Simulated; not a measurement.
# Nb3Te2HC4: from a guess to a relaxed structure, part 2 of 3

Where does this trial cell of Nb3Te2HC4 go when cell and atoms are let free?

DFT PBE, scalar-relativistic, plane waves, PAW. The steps go on from the part before.

### Step 4. Spin check on a coarse mesh

The input, input.yaml:

```yaml
crystal:
  lattice:
    - [4.2063056783, 0.0, 0.0]
    - [0.0, 4.2063056783, 0.0]
    - [0.0, 0.0, 9.4759094796]
  atoms:
    - { symbol: Nb, position: [0.0, 0.0, 0.5], spin: 1.0 }
    - { symbol: Nb, position: [0.0, 0.0, 0.0], spin: 1.0 }
    - { symbol: Nb, position: [0.5, 0.5, 0.5], spin: 1.0 }
    - { symbol: Te, position: [0.5, 0.0, 0.7769262187] }
    - { symbol: Te, position: [0.0, 0.5, 0.2230737813] }
    - { symbol: H, position: [0.5, 0.5, 0.0] }
    - { symbol: C, position: [0.0, 0.5, 0.9785865971] }
    - { symbol: C, position: [0.5, 0.0, 0.4534590928] }
    - { symbol: C, position: [0.5, 0.0, 0.0214134029] }
    - { symbol: C, position: [0.0, 0.5, 0.5465409072] }
basis:
  ecutwfc: 420
kpoints:
  mp_grid: { grid: [4, 4, 2] }
hamiltonian:
  xc: pbe
scf:
  occupations: { method: gaussian, width: 0.1 }
  lower_state_search: "off"
output:
  forces: true
  stress: true
  eigenvalues: true
  populations: true
magnetization:
  spin_polarized: true
```

Run with:

```sh
$ dft run input.yaml --threads 1 --pin off --max-ram 2560MiB --backend cpu --events-out ev --progress --plain --runs-dir out
```

Log, shortened:

```text
[...]
SCF converged after 26 iterations
Magnetization: -0.0001 μB (44.0000 up, 44.0000 down)
Absolute magnetization: 0.0001 μB (∫|ρ↑−ρ↓|, with the PAW one-centre terms)
Spin contamination: 0.0000 ħ² per cell (⟨S²⟩ above its minimum at these occupations)
[...]
Free energy (F): -28628.560073 eV
[...]
E sigma→0 (E₀):  -28628.539052 eV
Entropy (-TS):   -0.042041 eV (-4.204 meV/atom)
Fermi energy:    10.716498 eV
[...]
--- Löwdin populations: 10 sites ---
  site symbol       q [e]    m [muB]
     0     Nb     12.3620    -0.0000
     1     Nb     12.4315    -0.0000
     2     Nb     12.3876    -0.0000
     3     Te     15.6518    -0.0000
     4     Te     15.6518    -0.0000
     5      H      0.9030     0.0000
     6      C      4.5448    -0.0000
     7      C      4.6058     0.0000
     8      C      4.5448    -0.0000
     9      C      4.6058     0.0000
  spilling = 0.003536 (of n_electrons = 88.000000)
```

It took 32 s on 1 thread of INTEL XEON PLATINUM 8581C at 2.10GHz (Emerald Rapids), shared host; peak memory 0.51 GiB.

Site by site:

```csv
atom,Löwdin electrons
Nb1,12.36
Nb2,12.43
Nb3,12.39
Te4,15.65
Te5,15.65
H6,0.90
C7,4.54
C8,4.61
C9,4.54
C10,4.61
```

The Löwdin counts miss 0.31 of the 88 electrons, which the atomic orbitals do not span, so they are no charges.

The same cell is solved with trial moments on Nb. The largest site moment that stays is 0.00 μB and the cell's total 0.00 μB. The workflow keeps spin only above 0.25 μB on a site, so the next run goes without spin.

[end of part 2 of 3]
